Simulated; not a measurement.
# A spherical quantum dot from 1 to 9 electrons

Aim: add electrons one at a time to a parabolic well with ω = 1.27 hartree*, try the lowest free levels for each, keep the configuration of least energy, and see where shells close.

Program: a radial solver, version 2. Model: non-relativistic spin-polarised Kohn-Sham, PBEsol, spherically averaged shells. All values are calculated.

## (1) The model

```
well                     : a parabolic well with ω = 1.27 hartree*
functional               : PBEsol
levels                   : named by radial order: 1s, 1p, 1d, 2s, 1f and so on
units                    : effective atomic units, hartree* and bohr*
configuration carried in : none
```

Each count now gets its runs.

## (2) N = 1

Next run: add 1s up. The run's settings:

```ini
kind = parabolic
xc = PBESOL
omega = 1.27  # hartree
z = 0  # e
electrons = 1
background = 0  # e
configuration = 1s(up 1, down 0)
```

Launch:

```bash
> python run_model.py task.json out
```

task.json names the series; the program runs every candidate in turn, and a move starts from the lowest state found so far. In the records, mag is the spin moment and err the last SCF error; their hartree and bohr are effective units.

From the run's result record (rounded, not every field):

```text
{
  "status": "converged",
  "energy_total [hartree]": 1.92676561,
  "energy_kinetic [hartree]": 0.9447829,
  "energy_external [hartree]": 0.9604028,
  "energy_hartree [hartree]": 0.4472819,
  "energy_xc [hartree]": -0.425702,
  "energy_background [hartree]": 0.0,
  "orbitals [level, occupation, hartree, mean radius in bohr]": [
    ["1s up", 1, 2.24655, 1.0062]
  ],
  "r2_mean [bohr^2]": 1.190902,
  "mag [bohr magneton]": 1,
  "err": 6.7e-10
}
```

Lowest: 1s(up 1, down 0).

## (3) Electron number 2

Next run: add 1s down. The run's settings:

```ini
kind = parabolic
xc = PBESOL
omega = 1.27  # hartree
z = 0  # e
electrons = 2
background = 0  # e
configuration = 1s2
```

From the run's result record (rounded, not every field):

```text
{
  "status": "converged",
  "energy_total [hartree]": 4.68059299,
  "energy_kinetic [hartree]": 1.696998,
  "energy_external [hartree]": 2.142057,
  "energy_hartree [hartree]": 1.687759,
  "energy_xc [hartree]": -0.8462219,
  "energy_background [hartree]": 0.0,
  "orbitals [level, occupation, hartree, mean radius in bohr]": [
    ["1s up", 1, 3.05841, 1.0654],
    ["1s down", 1, 3.05841, 1.0654]
  ],
  "r2_mean [bohr^2]": 1.328078,
  "mag [bohr magneton]": 0,
  "err": 1.6e-09
}
```

Next run: add 1p up. Changed: configuration = 1s(up 1, down 0) 1p(up 1, down 0).

Result:

```text
{
  "status": "converged",
  "energy_total [hartree]": 5.69412351,
  "energy_kinetic [hartree]": 2.3895,
  "energy_external [hartree]": 2.702305,
  "energy_hartree [hartree]": 1.484336,
  "energy_xc [hartree]": -0.8820173,
  "energy_background [hartree]": 0.0,
  "orbitals [level, occupation, hartree, mean radius in bohr]": [
    ["1s up", 1, 2.86993, 1.04634],
    ["1p up", 1, 4.03851, 1.37008]
  ],
  "r2_mean [bohr^2]": 1.675433,
  "mag [bohr magneton]": 2,
  "err": 1.1e-09
}
```

| candidate | configuration | above the lowest (hartree*) |
| --- | --- | --- |
| add 1s down | 1s2 | lowest |
| add 1p up | 1s(up 1, down 0) 1p(up 1, down 0) | 1.01 |

Kept: 1s2.

## (4) 3 electrons

Next run: add 1p up. The run's settings:

```ini
kind = parabolic
xc = PBESOL
omega = 1.27  # hartree
z = 0  # e
electrons = 3
background = 0  # e
configuration = 1s2 1p(up 1, down 0)
```

From the run's result record (rounded, not every field):

```text
{
  "status": "converged",
  "energy_total [hartree]": 9.12077375,
  "energy_kinetic [hartree]": 3.008225,
  "energy_external [hartree]": 4.067883,
  "energy_hartree [hartree]": 3.343967,
  "energy_xc [hartree]": -1.299302,
  "energy_background [hartree]": 0.0,
  "orbitals [level, occupation, hartree, mean radius in bohr]": [
    ["1s up", 1, 3.65007, 1.10507],
    ["1p up", 1, 4.7019, 1.42199],
    ["1s down", 1, 3.72269, 1.09406]
  ],
  "r2_mean [bohr^2]": 1.681395,
  "mag [bohr magneton]": 1,
  "err": 4.1e-10
}
```

Next run: add 1d up. Changed: configuration = 1s2 1d(up 1, down 0).

Result:

```text
{
  "status": "converged",
  "energy_total [hartree]": 10.245427,
  "energy_kinetic [hartree]": 3.666244,
  "energy_external [hartree]": 4.661372,
  "energy_hartree [hartree]": 3.142392,
  "energy_xc [hartree]": -1.224581,
  "energy_background [hartree]": 0.0,
  "orbitals [level, occupation, hartree, mean radius in bohr]": [
    ["1s up", 1, 3.59571, 1.10058],
    ["1d up", 1, 5.77883, 1.67335],
    ["1s down", 1, 3.64466, 1.08144]
  ],
  "r2_mean [bohr^2]": 1.926704,
  "mag [bohr magneton]": 1,
  "err": 1.3e-09
}
```

| candidate | configuration | above the lowest (hartree*) |
| --- | --- | --- |
| add 1p up | 1s2 1p(up 1, down 0) | lowest |
| add 1d up | 1s2 1d(up 1, down 0) | 1.12 |

The series goes on from 1s2 1p(up 1, down 0).

From the same record, its empty bound levels (hartree) and its density (bohr, e/bohr³):

```text
empty: [["1d up", 5.8269], ["2s up", 5.9505], ["1f up", 6.9946], ["1p down", 4.7933], ["1d down", 5.9172], ["2s down", 6.0043], ["1f down", 7.0746]]
r: [0.05187, 0.1822, 0.3125, 0.4429, 0.5732, 0.7035, 0.8339, 0.9642, 1.095, 1.225, 1.355, 1.486, 1.616, 1.746, 1.877, 2.007, 2.137, 2.268, 2.398, 2.528]
n: [0.3602, 0.3543, 0.342, 0.3233, 0.2987, 0.269, 0.2352, 0.1993, 0.1628, 0.1282, 0.0969, 0.06999, 0.04846, 0.03206, 0.02019, 0.01219, 0.007048, 0.003879, 0.00205, 0.001035]
```

## (5) 4 electrons

Next run: add 1p up. The run's settings:

```ini
kind = parabolic
xc = PBESOL
omega = 1.27  # hartree
z = 0  # e
electrons = 4
background = 0  # e
configuration = 1s2 1p(up 2, down 0)
```

From the run's result record (rounded, not every field):

```text
{
  "status": "converged",
  "energy_total [hartree]": 14.0911586,
  "energy_kinetic [hartree]": 4.223207,
  "energy_external [hartree]": 6.137527,
  "energy_hartree [hartree]": 5.549421,
  "energy_xc [hartree]": -1.818997,
  "energy_background [hartree]": 0.0,
  "orbitals [level, occupation, hartree, mean radius in bohr]": [
    ["1s up", 1, 4.24616, 1.13787],
    ["1p up", 2, 5.23964, 1.45364],
    ["1s down", 1, 4.3653, 1.12153]
  ],
  "r2_mean [bohr^2]": 1.902637,
  "mag [bohr magneton]": 2,
  "err": 6.2e-10
}
```

Next run: add 1p down. Changed: configuration = 1s2 1p(up 1, down 1).

Result:

```text
{
  "status": "converged",
  "energy_total [hartree]": 14.1609912,
  "energy_kinetic [hartree]": 4.207563,
  "energy_external [hartree]": 6.159033,
  "energy_hartree [hartree]": 5.540015,
  "energy_xc [hartree]": -1.74562,
  "energy_background [hartree]": 0.0,
  "orbitals [level, occupation, hartree, mean radius in bohr]": [
    ["1s up", 1, 4.29321, 1.13266],
    ["1p up", 1, 5.29459, 1.45518],
    ["1s down", 1, 4.29321, 1.13266],
    ["1p down", 1, 5.29459, 1.45518]
  ],
  "r2_mean [bohr^2]": 1.909304,
  "mag [bohr magneton]": 0,
  "err": 1.8e-10
}
```

Next run: add 1d up. Changed: configuration = 1s2 1p(up 1, down 0) 1d(up 1, down 0).

Result:

```text
{
  "status": "converged",
  "energy_total [hartree]": 15.1705476,
  "energy_kinetic [hartree]": 4.883245,
  "energy_external [hartree]": 6.716731,
  "energy_hartree [hartree]": 5.31606,
  "energy_xc [hartree]": -1.745488,
  "energy_background [hartree]": 0.0,
  "orbitals [level, occupation, hartree, mean radius in bohr]": [
    ["1s up", 1, 4.19268, 1.13175],
    ["1p up", 1, 5.19605, 1.4513],
    ["1d up", 1, 6.27706, 1.69954],
    ["1s down", 1, 4.29305, 1.10865]
  ],
  "r2_mean [bohr^2]": 2.082191,
  "mag [bohr magneton]": 2,
  "err": 1.8e-09
}
```

Next run: move 1p up to 1p down: the same state as a run above.

| candidate | configuration | above the lowest (hartree*) |
| --- | --- | --- |
| add 1p up | 1s2 1p(up 2, down 0) | lowest |
| add 1p down | 1s2 1p(up 1, down 1) | 0.0698 |
| add 1d up | 1s2 1p(up 1, down 0) 1d(up 1, down 0) | 1.08 |
| move 1p up to 1p down | 1s2 1p(up 1, down 1) | 0.0698 |

Lowest: 1s2 1p(up 2, down 0).

## (6) N = 5

Next run: add 1p up. The run's settings:

```ini
kind = parabolic
xc = PBESOL
omega = 1.27  # hartree
z = 0  # e
electrons = 5
background = 0  # e
configuration = 1s2 1p(up 3, down 0)
```

From the run's result record (rounded, not every field):

```text
{
  "status": "converged",
  "energy_total [hartree]": 19.5995294,
  "energy_kinetic [hartree]": 5.349149,
  "energy_external [hartree]": 8.356401,
  "energy_hartree [hartree]": 8.271728,
  "energy_xc [hartree]": -2.377748,
  "energy_background [hartree]": 0.0,
  "orbitals [level, occupation, hartree, mean radius in bohr]": [
    ["1s up", 1, 4.83258, 1.16812],
    ["1p up", 3, 5.77622, 1.48405],
    ["1s down", 1, 4.987, 1.14853]
  ],
  "r2_mean [bohr^2]": 2.072392,
  "mag [bohr magneton]": 3,
  "err": 1.4e-11
}
```

Next run: add 1p down. Changed: configuration = 1s2 1p(up 2, down 1).

Result:

```text
{
  "status": "converged",
  "energy_total [hartree]": 19.7160246,
  "energy_kinetic [hartree]": 5.324528,
  "energy_external [hartree]": 8.392943,
  "energy_hartree [hartree]": 8.254204,
  "energy_xc [hartree]": -2.25565,
  "energy_background [hartree]": 0.0,
  "orbitals [level, occupation, hartree, mean radius in bohr]": [
    ["1s up", 1, 4.86816, 1.16489],
    ["1p up", 2, 5.81621, 1.48599],
    ["1s down", 1, 4.91629, 1.15959],
    ["1p down", 1, 5.87192, 1.48701]
  ],
  "r2_mean [bohr^2]": 2.081454,
  "mag [bohr magneton]": 1,
  "err": 1.6e-09
}
```

Next run: add 1d up. Changed: configuration = 1s2 1p(up 2, down 0) 1d(up 1, down 0).

Result:

```text
{
  "status": "converged",
  "energy_total [hartree]": 20.6368918,
  "energy_kinetic [hartree]": 6.008748,
  "energy_external [hartree]": 8.921498,
  "energy_hartree [hartree]": 8.012639,
  "energy_xc [hartree]": -2.305993,
  "energy_background [hartree]": 0.0,
  "orbitals [level, occupation, hartree, mean radius in bohr]": [
    ["1s up", 1, 4.78131, 1.1611],
    ["1p up", 2, 5.73571, 1.48023],
    ["1d up", 1, 6.77563, 1.72695],
    ["1s down", 1, 4.92031, 1.13553]
  ],
  "r2_mean [bohr^2]": 2.212536,
  "mag [bohr magneton]": 3,
  "err": 1.3e-09
}
```

Next run: move 1p up to 1p down: the same state as a run above.

| candidate | configuration | above the lowest (hartree*) |
| --- | --- | --- |
| add 1p up | 1s2 1p(up 3, down 0) | lowest |
| add 1p down | 1s2 1p(up 2, down 1) | 0.116 |
| add 1d up | 1s2 1p(up 2, down 0) 1d(up 1, down 0) | 1.04 |
| move 1p up to 1p down | 1s2 1p(up 2, down 1) | 0.116 |

Lowest: 1s2 1p(up 3, down 0).

## (7) Electron number 6

Next run: add 1p down. The run's settings:

```ini
kind = parabolic
xc = PBESOL
omega = 1.27  # hartree
z = 0  # e
electrons = 6
background = 0  # e
configuration = 1s2 1p(up 3, down 1)
```

From the run's result record (rounded, not every field):

```text
{
  "status": "converged",
  "energy_total [hartree]": 25.7930493,
  "energy_kinetic [hartree]": 6.364775,
  "energy_external [hartree]": 10.77453,
  "energy_hartree [hartree]": 11.45798,
  "energy_xc [hartree]": -2.804234,
  "energy_background [hartree]": 0.0,
  "orbitals [level, occupation, hartree, mean radius in bohr]": [
    ["1s up", 1, 5.43475, 1.19462],
    ["1p up", 3, 6.33709, 1.51558],
    ["1s down", 1, 5.52036, 1.18615],
    ["1p down", 1, 6.43391, 1.51809]
  ],
  "r2_mean [bohr^2]": 2.22674,
  "mag [bohr magneton]": 2,
  "err": 7e-11
}
```

Next run: add 1d up. Changed: configuration = 1s2 1p(up 3, down 0) 1d(up 1, down 0).

Result:

```text
{
  "status": "converged",
  "energy_total [hartree]": 26.6394857,
  "energy_kinetic [hartree]": 7.052263,
  "energy_external [hartree]": 11.27745,
  "energy_hartree [hartree]": 11.20331,
  "energy_xc [hartree]": -2.893542,
  "energy_background [hartree]": 0.0,
  "orbitals [level, occupation, hartree, mean radius in bohr]": [
    ["1s up", 1, 5.3578, 1.18945],
    ["1p up", 3, 6.26804, 1.509],
    ["1d up", 1, 7.2693, 1.75459],
    ["1s down", 1, 5.52773, 1.16208]
  ],
  "r2_mean [bohr^2]": 2.330678,
  "mag [bohr magneton]": 4,
  "err": 2.8e-11
}
```

Next run: add 2s up. Changed: configuration = 1s2 1p(up 3, down 0) 2s(up 1, down 0).

Result:

```text
{
  "status": "converged",
  "energy_total [hartree]": 26.8017799,
  "energy_kinetic [hartree]": 7.028799,
  "energy_external [hartree]": 11.32482,
  "energy_hartree [hartree]": 11.32147,
  "energy_xc [hartree]": -2.873311,
  "energy_background [hartree]": 0.0,
  "orbitals [level, occupation, hartree, mean radius in bohr]": [
    ["1s up", 1, 5.3842, 1.19803],
    ["1p up", 3, 6.28153, 1.51832],
    ["2s up", 1, 7.43604, 1.59202],
    ["1s down", 1, 5.57508, 1.19524]
  ],
  "r2_mean [bohr^2]": 2.340467,
  "mag [bohr magneton]": 4,
  "err": 5.6e-11
}
```

Next run: move 1p up to 1p down. Changed: configuration = 1s2 1p(up 2, down 2).

Result:

```text
{
  "status": "converged",
  "energy_total [hartree]": 25.8407914,
  "energy_kinetic [hartree]": 6.355284,
  "energy_external [hartree]": 10.78972,
  "energy_hartree [hartree]": 11.45016,
  "energy_xc [hartree]": -2.754374,
  "energy_background [hartree]": 0.0,
  "orbitals [level, occupation, hartree, mean radius in bohr]": [
    ["1s up", 1, 5.47195, 1.19141],
    ["1p up", 2, 6.37844, 1.51715],
    ["1s down", 1, 5.47195, 1.19141],
    ["1p down", 2, 6.37844, 1.51715]
  ],
  "r2_mean [bohr^2]": 2.229881,
  "mag [bohr magneton]": 0,
  "err": 7e-11
}
```

| candidate | configuration | above the lowest (hartree*) |
| --- | --- | --- |
| add 1p down | 1s2 1p(up 3, down 1) | lowest |
| add 1d up | 1s2 1p(up 3, down 0) 1d(up 1, down 0) | 0.846 |
| add 2s up | 1s2 1p(up 3, down 0) 2s(up 1, down 0) | 1.01 |
| move 1p up to 1p down | 1s2 1p(up 2, down 2) | 0.0477 |

The series goes on from 1s2 1p(up 3, down 1).

From the same record, its empty bound levels (hartree) and its density (bohr, e/bohr³):

```text
empty: [["1d up", 7.3297], ["2s up", 7.4913], ["1f up", 8.3853], ["1d down", 7.4227], ["2s down", 7.5534], ["1f down", 8.4684]]
r: [0.05969, 0.2097, 0.3597, 0.5097, 0.6596, 0.8096, 0.9596, 1.11, 1.26, 1.41, 1.56, 1.71, 1.86, 2.01, 2.16, 2.31, 2.459, 2.609, 2.759, 2.909]
n: [0.2778, 0.2844, 0.2958, 0.3076, 0.3146, 0.3121, 0.2973, 0.2699, 0.2323, 0.1888, 0.1444, 0.1036, 0.06959, 0.04374, 0.02573, 0.01419, 0.007382, 0.003591, 0.00164, 0.0007021]
```

(Part 1 of 2 ends here.)
